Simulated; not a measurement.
# ZnCd2S3: what a guessed cell relaxes into, part 3 of 4

The task: take a trial cell of ZnCd2S3 to zero force and stress.

DFT PBE, scalar-relativistic, plane waves, PAW. The steps go on from the part before.

## Step 4: Relaxation on the finer mesh

The end of the coarse run is made exact in the group found at a tolerance of 0.06 Å and reduced to its primitive cell.

input.yaml

```yaml
crystal:
  lattice:
    - [4.0655441102, 0.0, 0.0]
    - [-2.0327720551, 3.5208644796, 0.0]
    - [0.0, 0.0, 20.1354845562]
  atoms:
    - { symbol: Zn, position: [0.3333333333, 0.6666666667, 0.0014835603] }
    - { symbol: Zn, position: [0.6666666667, 0.3333333333, 0.5014835603] }
    - { symbol: Cd, position: [0.3333333333, 0.6666666667, 0.3400432159] }
    - { symbol: Cd, position: [0.3333333333, 0.6666666667, 0.665558605] }
    - { symbol: Cd, position: [0.6666666667, 0.3333333333, 0.165558605] }
    - { symbol: Cd, position: [0.6666666667, 0.3333333333, 0.8400432159] }
    - { symbol: S, position: [0.3333333333, 0.6666666667, 0.1183919723] }
    - { symbol: S, position: [0.3333333333, 0.6666666667, 0.4672739367] }
    - { symbol: S, position: [0.3333333333, 0.6666666667, 0.7922486999] }
    - { symbol: S, position: [0.6666666667, 0.3333333333, 0.2922486999] }
    - { symbol: S, position: [0.6666666667, 0.3333333333, 0.6183919723] }
    - { symbol: S, position: [0.6666666667, 0.3333333333, 0.9672739367] }
basis:
  ecutwfc: 420
kpoints:
  mp_grid: { grid: [12, 12, 2] }
hamiltonian:
  xc: pbe
scf:
  occupations: { method: gaussian, width: 0.02 }
output:
  forces: true
  stress: true
  eigenvalues: true
  write_density: true
  write_potential: true
  elf: true
  volumetric_format: npy
relax:
  adjacent_minimum: "off"
  f_tol: 0.01
  max_steps: 80
  cell: { stress_tol: 0.05 }
```

The run is started by

```sh
$ dft run input.yaml --threads 1 --pin off --max-ram 2560MiB --backend cpu --events-out ev --progress --plain --runs-dir out
```

Output:

```text
Warning: RAYON_NUM_THREADS=1 ignored (pool sized by the plan → 1); use --threads N
Engine: dft, x86_64-unknown-linux-gnu
Pseudopotentials: kind: paw
Pseudopotential: Zn, paw, valence charge 12, recommended cutoff 420 eV (normal), Zn.paw
Pseudopotential: Cd, paw, valence charge 20, recommended cutoff 420 eV (normal), Cd.paw
Pseudopotential: S, paw, valence charge 6, recommended cutoff 420 eV (normal), S.paw
Functional definition: PBE
  parameter kappa = 0.804
  parameter beta = 0.06672455060314922
  exchange = pbe_x(kappa = kappa, mu = beta*pi^2/3)
  correlation = pbe_c(beta = beta)
Crystal: 12 atoms, lattice volume = 288.224 Å³
Basis set: ecut = 420 eV, 5623 PW (Γ), exchange–correlation on 60×60×270 points (8 copies of the dense FFT grid, shifted against one another)
Bands: 84, of which v1, the nominal top of the filled ones, is band 70 counted from 1 (69 counted from 0)
Symmetry: 12 space group operations
Space group: P63mc (ITA 186), of the structure as read, at distance tolerance 6.6e-5 Å
k-points: 38 of 288
Non-local potential: Zn, projectors of the file, l = 0: 2, l = 1: 2, l = 2: 3, l = 3: 1
Non-local potential: Cd, projectors of the file, l = 0: 3, l = 1: 2, l = 2: 2, l = 3: 1
Non-local potential: S, projectors of the file, l = 0: 2, l = 1: 2, l = 2: 2
PAW form: soft (Blöchl's): semilocal exchange-correlation on the pseudo side does not see the compensation charge
PAW one-centre angular grid: Zn, 590 points (default); XC on 64 Gauss nodes
PAW one-centre angular grid: Cd, 590 points (default); XC on 64 Gauss nodes
PAW one-centre angular grid: S, 110 points (default); XC on 64 Gauss nodes
Initial density: superposition of atomic densities (neutral atoms: chi_scale 0, normalization atom), corrected by the library's trained network
Initial wavefunctions: pseudopotential atomic-orbital guess
Functional: x = pbe(κ = 0.804, μ = 0.2195149727645171), c = pbe(β = 0.06672455060314922)
SCF iter   1: F=—  HF=-45076.443673 eV  |F-HF|=—  |Δ(HF+E_count)|=         —  Δρ=7.15e-4  dr2=5.83e-3  ethr=1.77e-3  ⟨swp⟩=6.7  Hψ=11739  notcnv=0  defer=35
preconditioner: auto → Resta (q_TF=auto, 2.419 Å⁻¹)  ε∞=5.4  [insulator: Δε(μ)=1.196 eV  Ē_g=10.885 eV  σ=0.020 eV  W_gap=1.00  n_scr=80 (ndim 8)  ℏωp=22.7 eV  f_vac=0.107  D(μ)=0.00/eV (n_scr^D=0)  ε∞_Penn≈5.4]
SCF iter   2: F=—  HF=-45076.447201 eV  |F-HF|=—  |Δ(HF+E_count)|=   3.53e-3  Δρ=4.06e-4  dr2=1.45e-3  ethr=4.16e-6  ⟨swp⟩=2.0  Hψ=5812  notcnv=0  defer=193
SCF iter   3: F=—  HF=-45076.447246 eV  |F-HF|=—  |Δ(HF+E_count)|=   4.57e-5  Δρ=2.60e-4  dr2=2.46e-4  ethr=1.03e-6  ⟨swp⟩=2.0  Hψ=3967  notcnv=0  defer=193
SCF iter   4: F=—  HF=-45076.447216 eV  |F-HF|=—  |Δ(HF+E_count)|=   3.06e-5  Δρ=1.16e-4  dr2=6.53e-5  ethr=1.76e-7  ⟨swp⟩=2.0  Hψ=4028  notcnv=0  defer=193
SCF iter   5: F=—  HF=-45076.447309 eV  |F-HF|=—  |Δ(HF+E_count)|=   9.26e-5  Δρ=5.40e-5  dr2=1.52e-5  ethr=4.66e-8  ⟨swp⟩=2.0  Hψ=3924  notcnv=0  defer=193
SCF iter   6: F=—  HF=-45076.447313 eV  |F-HF|=—  |Δ(HF+E_count)|=   4.04e-6  Δρ=1.84e-5  dr2=1.32e-6  ethr=1.09e-8  ⟨swp⟩=2.0  Hψ=4875  notcnv=0  defer=193
SCF iter   7: F=—  HF=-45076.447314 eV  |F-HF|=—  |Δ(HF+E_count)|=   1.43e-6  Δρ=8.63e-6  dr2=2.34e-7  ethr=9.46e-10  ⟨swp⟩=2.0  Hψ=4947  notcnv=0  defer=193
SCF iter   8: F=-45076.447314 eV  HF=-45076.447314 eV  |F-HF|=3.84e-8  |Δ(HF+E_count)|=   2.21e-7  Δρ=2.28e-6  dr2=1.85e-8  ethr=7.14e-11  ⟨swp⟩=14.2  Hψ=21562  notcnv=0
SCF 1 converged in 8 iterations: F = -45076.447314 eV  dr2 = 1.85e-8
relax step   1: F+E_penalty+E_count = -45076.44731425 eV  Δ(F+E_penalty+E_count) = +0.000e0 eV  max|allowed force component| = 1.395e-2 eV/Å  Δτ_max = 0.0000 Å  P = +0.009 GPa  Ω = 288.224 Å³  (8 SCF iters, dr2 threshold 1.00e-7 eV, accepted)
Crystal: 12 atoms, lattice volume = 288.259 Å³
Initial density: handed on by an earlier stage of this run
Initial wavefunctions: those handed on with the density
iter 1 solved again at ethr=2.51e-8 eV; its pass at ethr=3.10e-3 eV (dr2=3.51e-5 eV) is discarded
SCF iter   1: F=—  HF=-45076.447371 eV  |F-HF|=—  |Δ(HF+E_count)|=         —  Δρ=1.37e-4  dr2=3.44e-5  ethr=2.51e-8  ⟨swp⟩=3.0  Hψ=12775  notcnv=0
preconditioner: auto → Resta (q_TF=auto, 2.419 Å⁻¹)  ε∞=5.4  [insulator: Δε(μ)=1.222 eV  Ē_g=10.880 eV  σ=0.020 eV  W_gap=1.00  n_scr=80 (ndim 8)  ℏωp=22.7 eV  f_vac=0.104  D(μ)=0.00/eV (n_scr^D=0)  ε∞_Penn≈5.4]
SCF iter   2: F=—  HF=-45076.447328 eV  |F-HF|=—  |Δ(HF+E_count)|=   4.36e-5  Δρ=7.10e-5  dr2=9.46e-6  ethr=2.46e-8  ⟨swp⟩=2.3  Hψ=5024  notcnv=0
SCF iter   3: F=—  HF=-45076.447450 eV  |F-HF|=—  |Δ(HF+E_count)|=   1.23e-4  Δρ=2.49e-5  dr2=1.77e-6  ethr=6.75e-9  ⟨swp⟩=2.0  Hψ=4240  notcnv=0
SCF iter   4: F=—  HF=-45076.447450 eV  |F-HF|=—  |Δ(HF+E_count)|=   4.21e-7  Δρ=1.14e-5  dr2=5.30e-7  ethr=1.27e-9  ⟨swp⟩=2.0  Hψ=4271  notcnv=0
SCF iter   5: F=—  HF=-45076.447450 eV  |F-HF|=—  |Δ(HF+E_count)|=   8.36e-8  Δρ=3.84e-6  dr2=8.38e-8  ethr=3.79e-10  ⟨swp⟩=2.0  Hψ=4191  notcnv=0
SCF iter   6: F=-45076.447450 eV  HF=-45076.447450 eV  |F-HF|=2.68e-9  |Δ(HF+E_count)|=   1.99e-8  Δρ=1.32e-6  dr2=7.33e-9  ethr=8.69e-12  ⟨swp⟩=5.5  Hψ=18792  notcnv=0
SCF 2 converged in 6 iterations: F = -45076.447450 eV  dr2 = 7.33e-9
relax step   2: F+E_penalty+E_count = -45076.44745000 eV  Δ(F+E_penalty+E_count) = -1.357e-4 eV  max|allowed force component| = 3.765e-3 eV/Å  Δτ_max = 0.0026 Å  P = +0.014 GPa  Ω = 288.259 Å³  energy of the carried Pulay correction = -9.066e-6 eV  (6 SCF iters, dr2 threshold 1.22e-8 eV, accepted)
Initial wavefunctions: pseudopotential atomic-orbital guess (no wavefunctions were taken with the density)
iter 1 solved again at ethr=1.27e-7 eV; its pass at ethr=3.10e-3 eV (dr2=1.78e-4 eV) is discarded
SCF iter   1: F=—  HF=-45076.447365 eV  |F-HF|=—  |Δ(HF+E_count)|=         —  Δρ=1.88e-6  dr2=8.29e-9  ethr=1.27e-7  ⟨swp⟩=3.9  Hψ=21246  notcnv=0
eigensolver tolerance schedule: the retry pair's looser diagonalisation over-reported the residual by 21454.02 of it (diagonalisation noise at 7.29 of the residual, at the tolerance the schedule requests for it); recorded, not acted on — ethr = c·dr2/N_el stays at c = 1.0e-1
preconditioner: auto → Resta (q_TF=auto, 2.419 Å⁻¹)  ε∞=5.4  [insulator: Δε(μ)=1.223 eV  Ē_g=10.880 eV  σ=0.020 eV  W_gap=1.00  n_scr=80 (ndim 8)  ℏωp=22.7 eV  f_vac=0.104  D(μ)=0.00/eV (n_scr^D=0)  ε∞_Penn≈5.4]
SCF iter   2: F=—  HF=-45076.447463 eV  |F-HF|=—  |Δ(HF+E_count)|=   9.81e-5  Δρ=9.37e-7  dr2=3.44e-9  ethr=5.92e-12  ⟨swp⟩=3.0  Hψ=7394  notcnv=0
SCF iter   3: F=—  HF=-45076.447463 eV  |F-HF|=—  |Δ(HF+E_count)|=   3.29e-9  Δρ=6.09e-7  dr2=1.25e-9  ethr=2.46e-12  ⟨swp⟩=2.0  Hψ=4430  notcnv=0
SCF iter   4: F=—  HF=-45076.447463 eV  |F-HF|=—  |Δ(HF+E_count)|=  5.46e-10  Δρ=3.58e-7  dr2=4.12e-10  ethr=1.00e-12  ⟨swp⟩=2.0  Hψ=4246  notcnv=0
SCF iter   5: F=-45076.447463 eV  HF=-45076.447463 eV  |F-HF|=1.46e-11  |Δ(HF+E_count)|=  1.46e-10  Δρ=1.47e-7  dr2=3.24e-11  ethr=1.00e-12  ⟨swp⟩=5.5  Hψ=15221  notcnv=0
the search or the solves at the SCF's close seem to have found levels that the self-consistency loop had missed (the run counts 2). By its estimate they hold under 1e-12 electrons; where the run keeps them, the occupations were computed again with them
SCF 3 converged in 5 iterations: F = -45076.447463 eV  dr2 = 3.24e-11
relax step   3: F+E_penalty+E_count = -45076.44746293 eV  Δ(F+E_penalty+E_count) = -1.293e-5 eV  max|allowed force component| = 3.768e-3 eV/Å  Δτ_max = 0.0000 Å  P = +0.014 GPa  Ω = 288.259 Å³  stress off target by 1.67e-2 GPa  SCF on the basis re-selected at this cell (its energy is not comparable with the rows above)  (5 SCF iters)
basis re-selected at this cell: Δ(F+E_penalty+E_count) = -1.293e-5 eV, ΔP = +0.000 GPa vs the last step (what re-selecting the basis moved, of the pressure what is left beyond the Pulay correction that the steps carried, after the strain that the cell walked since its last selection, with what the two solves' SCF thresholds leave and, on support functions, any second-order correction that the steps lacked; it is no measure of the basis error at this ecutwfc). This SCF's stress stands 1.67e-2 GPa from its target on what of the cell is left free (relax.cell.stress_tol is 5.00e-2 GPa) and its largest allowed force component is 3.77e-3 eV/Å (relax.f_tol is 1.00e-2 eV/Å): within both
SCF converged after 5 iterations
Free energy (F): -45076.447463 eV
Harris-Foulkes:  -45076.447463 eV  (|F-HF|=1.46e-11)
Internal energy: -45076.447463 eV  (E = F + TS)
E sigma→0 (E₀):  -45076.447463 eV
Fermi energy:    6.747805 eV
--- Per-component energies (eV) ---
  E_band       = -2077.545120
  E_kinetic    = 2918.540001
  E_local      = -20762.346710  (includes V_loc(G=0)·N_el)
  E_nonlocal   = 1536.178716
  E_hartree    = 9366.011081
  E_xc         = -1561.181070
  E_vxc        = -1511.264275  (∫ρ·V_xc dr)
  E_paw        = -23594.823572  (= ΣΔE_a)
  E_vpaw       = -2990.674492  (= ΣTr[D̂ρ^β])
  E_aug_tail   = -0.000651  (compensation charges beyond the density's cutoff)
  E_ewald      = -12978.825259
  E_smearing   = -0.000000  (= −TS)
  E_closure    = -0.000000  (closes the sum)
  Σ components = -45076.447463   (vs F -45076.447463, Δ=0.00e0)
--- Forces (eV/Å), atoms counted from 1 ---
  atom   1  Zn    -0.00000000     0.00000000     0.00241591
  atom   2  Zn     0.00000000    -0.00000000     0.00241591
  atom   3  Cd     0.00000000     0.00000000    -0.00231261
  atom   4  Cd     0.00000000     0.00000000    -0.00376875
  atom   5  Cd    -0.00000000    -0.00000000    -0.00376875
  atom   6  Cd     0.00000000    -0.00000000    -0.00231261
  atom   7  S      0.00000000     0.00000000     0.00029319
  atom   8  S     -0.00000000     0.00000000     0.00046921
  atom   9  S     -0.00000000     0.00000000     0.00290100
  atom  10  S      0.00000000    -0.00000000     0.00290100
  atom  11  S     -0.00000000    -0.00000000     0.00029319
  atom  12  S     -0.00000000    -0.00000000     0.00046921
  max |Σ_I F_I| component: 4.13e-6 eV/Å
--- Stress (GPa, compression-positive) ---
        0.016698       0.000000      -0.000000
        0.000000       0.016698      -0.000000
       -0.000000      -0.000000       0.009101
  P = ⅓ Tr σ = 0.0142 GPa (0.142 kbar)
--- Band table (eV; the first three rows and the last of 38) ---
  k-point 0: bands = ["-95.1536", "-95.1536", "-95.1459", "-95.1459", "-56.2285", "-56.2285", "-56.2285", "-56.2285", "-56.2204", "-56.2204", "-56.2197", "-56.2197", "-56.2196", "-56.2196", "-56.2156", "-56.2156", "-6.3110", "-6.2573", "-6.0449", "-5.9020", "-5.8098", "-5.7218", "-1.4965", "-1.4965", "-1.4960", "-1.4960", "-1.4846", "-1.4558", "-1.4558", "-1.4556", "-1.4556", "-1.4219", "-1.1632", "-1.1074", "-1.1074", "-1.1063", "-1.1063", "-1.0670", "-1.0670", "-1.0657", "-1.0657", "-1.0634", "0.0262", "0.0262", "0.0263", "0.0263", "0.1073", "0.2165", "0.3220", "0.3220", "0.3220", "0.3220", "1.5918", "2.5415", "2.6682", "4.3942", "4.5473", "5.2326", "5.2326", "5.2902", "5.2902", "5.6784", "5.6784", "5.8551", "5.8551", "5.9546", "6.0155", "6.0155", "6.1363", "6.1363", "7.3590", "8.4296", "8.6596", "8.8145", "9.1154", "9.3955", "11.8268", "12.3512", "12.3512", "12.3680", "12.3680", "12.3978", "12.4429", "12.5491"]
  k-point 1: bands = ["-95.1536", "-95.1536", "-95.1459", "-95.1459", "-56.2285", "-56.2285", "-56.2285", "-56.2285", "-56.2204", "-56.2204", "-56.2197", "-56.2197", "-56.2197", "-56.2197", "-56.2156", "-56.2156", "-6.2881", "-6.2881", "-5.9818", "-5.9818", "-5.7535", "-5.7535", "-1.4963", "-1.4963", "-1.4963", "-1.4963", "-1.4577", "-1.4577", "-1.4557", "-1.4557", "-1.4557", "-1.4557", "-1.1087", "-1.1087", "-1.1068", "-1.1068", "-1.1068", "-1.1068", "-1.0663", "-1.0663", "-1.0663", "-1.0663", "0.0263", "0.0263", "0.0263", "0.0263", "0.1557", "0.1557", "0.3220", "0.3220", "0.3220", "0.3220", "1.8931", "1.8931", "3.5025", "3.5025", "5.2585", "5.2585", "5.2585", "5.2585", "5.4078", "5.4078", "5.7551", "5.7551", "5.7551", "5.7551", "6.0904", "6.0904", "6.0904", "6.0904", "7.8547", "7.8547", "8.7872", "8.7872", "9.3000", "9.3000", "12.0206", "12.0206", "12.3587", "12.3587", "12.3587", "12.3587", "12.5716", "12.5716"]
  k-point 2: bands = ["-95.1536", "-95.1536", "-95.1459", "-95.1459", "-56.2286", "-56.2286", "-56.2285", "-56.2285", "-56.2204", "-56.2204", "-56.2197", "-56.2197", "-56.2197", "-56.2197", "-56.2156", "-56.2156", "-6.2805", "-6.2280", "-6.0218", "-5.8837", "-5.7928", "-5.7086", "-1.4853", "-1.4849", "-1.4828", "-1.4811", "-1.4755", "-1.4503", "-1.4426", "-1.4424", "-1.4398", "-1.4027", "-1.1666", "-1.1155", "-1.1105", "-1.1070", "-1.1060", "-1.0980", "-1.0658", "-1.0645", "-1.0535", "-1.0194", "0.0285", "0.0291", "0.0355", "0.0356", "0.1170", "0.2199", "0.3199", "0.3208", "0.3221", "0.3221", "1.6420", "2.5559", "2.6875", "4.2665", "4.4789", "4.9787", "4.9968", "5.1482", "5.2108", "5.4090", "5.6028", "5.6378", "5.6913", "5.7941", "5.8180", "5.9384", "5.9583", "6.0894", "7.7944", "8.7235", "8.8561", "9.1005", "9.3704", "9.6575", "11.7689", "12.0360", "12.1882", "12.3311", "12.4447", "12.4817", "12.5123", "12.6312"]
  k-point 37: bands = ["-95.1535", "-95.1535", "-95.1459", "-95.1459", "-56.2290", "-56.2290", "-56.2289", "-56.2289", "-56.2204", "-56.2204", "-56.2201", "-56.2201", "-56.2200", "-56.2200", "-56.2155", "-56.2155", "-5.6682", "-5.6682", "-5.6279", "-5.6279", "-5.5823", "-5.5823", "-1.4195", "-1.4195", "-1.3133", "-1.3133", "-1.2917", "-1.2917", "-1.1799", "-1.1799", "-1.1385", "-1.1385", "-1.1231", "-1.1231", "-1.1096", "-1.1096", "-1.0970", "-1.0970", "-0.7656", "-0.7656", "-0.5421", "-0.5421", "0.1550", "0.1550", "0.2363", "0.2363", "0.2570", "0.2570", "0.3112", "0.3112", "0.5191", "0.5191", "1.8442", "1.8442", "2.2823", "2.2823", "2.4577", "2.4577", "3.0171", "3.0171", "3.7001", "3.7001", "4.3345", "4.3345", "4.3803", "4.3803", "4.4329", "4.4329", "4.9441", "4.9441", "10.3578", "10.3578", "10.7995", "10.7995", "10.9354", "10.9354", "11.1591", "11.1591", "12.1627", "12.1627", "12.4248", "12.4248", "13.2087", "13.2087"]
--- Relaxed structure (2 steps of the walk, 2 accepted, 1 SCFs on fresh bases) ---
  F+E_penalty+E_count = -45076.44746293 eV   max|allowed force component| = 3.768e-3 eV/Å   (the final SCF, on the basis selected at the relaxed cell)
  cell:  # Å, volume = 288.2586 Å³
    - [4.067096095502437, 0.0, -5.894700766877009e-20]
    - [-2.0335480477512187, 3.522208538337612, 2.9473503834384495e-20]
    - [-2.9194777633269076e-19, 0.0, 20.122538750369436]
  atoms:
    - { symbol: Zn, position: [0.3333333333333333, 0.6666666666666666, 0.001527762468211839] }
    - { symbol: Zn, position: [0.6666666666666666, 0.3333333333333333, 0.5015277624682118] }
    - { symbol: Cd, position: [0.3333333333333333, 0.6666666666666666, 0.3399313910432896] }
    - { symbol: Cd, position: [0.3333333333333333, 0.6666666666666666, 0.6655104946558061] }
    - { symbol: Cd, position: [0.6666666666666666, 0.3333333333333333, 0.16551049465580608] }
    - { symbol: Cd, position: [0.6666666666666666, 0.3333333333333333, 0.8399313910432895] }
    - { symbol: S, position: [0.3333333333333333, 0.6666666666666666, 0.11851866280647345] }
    - { symbol: S, position: [0.3333333333333333, 0.6666666666666666, 0.4672136947326126] }
    - { symbol: S, position: [0.3333333333333333, 0.6666666666666666, 0.7922979843936063] }
    - { symbol: S, position: [0.6666666666666666, 0.3333333333333333, 0.2922979843936063] }
    - { symbol: S, position: [0.6666666666666666, 0.3333333333333333, 0.6185186628064734] }
    - { symbol: S, position: [0.6666666666666666, 0.3333333333333333, 0.9672136947326124] }
```

Wall time 4.4 min (1 thread of Intel Xeon Platinum 8259CL at 2.50GHz (Skylake/Cascade Lake), shared host); peak memory 0.97 GiB.

Relaxation path:

```
step  energy from step 1 (eV/cell)  largest force component (eV/Å)  pressure (GPa)  volume (Å³)
   1                        0.0000                          0.0140            0.01       288.22
   2                       -0.0001                          0.0038            0.01       288.26
   3                       -0.0001                          0.0038            0.01       288.26
```

Step 1 is the start. Step 3 repeats the geometry before it on a plane-wave basis chosen anew for that cell, so its energy need not be comparable with the rows above.

|  | before | after | change |
| --- | --- | --- | --- |
| a (Å) | 4.066 | 4.067 | 0.0 % |
| b (Å) | 4.066 | 4.067 | 0.0 % |
| c (Å) | 20.135 | 20.123 | -0.1 % |
| volume (Å³/atom) | 24.02 | 24.02 | 0.0 % |
| shortest distance (Å) | 2.354 | 2.354 | 0.0 % |
| space group (0.01 Å) | P6_3mc | P6_3mc | same |

Forces and stress were held to the start's 12 operations: a distortion of lower symmetry was not tested.

Density in a lattice plane of the grid's cell (edges 4.07 and 20.12 Å, at 0.333 of the third edge), which holds Zn and Cd and S.

Values in e/Å³, 12 rows by 6 columns:
```
 0.06  0.02  0.06  0.31  0.62  0.31
 0.19  0.14  0.19  3.91 24.10  3.89
 0.08  0.11  0.08  0.04  0.03  0.04
 0.17  0.23  0.17  0.32  0.53  0.32
 0.09  0.03  0.09  0.56  1.13  0.55
 0.18  0.17  0.18  1.45 40.84  1.44
 0.06  0.09  0.06  0.03  0.05  0.03
 0.19  0.23  0.19  0.45  0.76  0.45
 0.08  0.02  0.08  0.42  0.85  0.42
 0.17  0.11  0.17  4.20 25.87  4.17
 0.09  0.14  0.09  0.05  0.05  0.05
 0.18  0.14  0.18  0.62  1.03  0.62
```
Columns run along the first of these edges and rows up along the second, over one cell in 6 and 12 even steps from the bottom left corner. Atoms in the plane (fractional): Zn at (0.67, 0.50), Cd at (0.67, 0.17), Cd at (0.67, 0.84), S at (0.67, 0.29), S at (0.67, 0.62), S at (0.67, 0.97).

ELF in the same plane.

Values, 12 rows by 6 columns:
```
0.21 0.02 0.21 0.65 0.78 0.65
0.19 0.49 0.19 0.44 0.88 0.44
0.30 0.47 0.30 0.06 0.04 0.06
0.17 0.18 0.17 0.69 0.77 0.69
0.33 0.03 0.34 0.81 0.87 0.81
0.32 0.58 0.32 0.11 0.00 0.11
0.20 0.34 0.20 0.05 0.04 0.05
0.19 0.17 0.19 0.77 0.79 0.77
0.29 0.03 0.30 0.78 0.87 0.78
0.17 0.39 0.17 0.45 0.91 0.45
0.33 0.53 0.33 0.07 0.06 0.07
0.32 0.14 0.32 0.85 0.79 0.85
```
Columns run along the first of these edges and rows up along the second, over one cell in 6 and 12 even steps from the bottom left corner. Atoms in the plane (fractional): Zn at (0.67, 0.50), Cd at (0.67, 0.17), Cd at (0.67, 0.84), S at (0.67, 0.29), S at (0.67, 0.62), S at (0.67, 0.97).

Both are smooth fields of the valence electrons: close to the nuclei they are not physical.

The highest ELF values outside the cores: 0.89 in the shell around S, 0.8 Å from S; 0.89 on the S–Zn line, 0.9 Å from S; 0.88 on the S–Cd line, 0.9 Å from S.

[end of part 3 of 4]
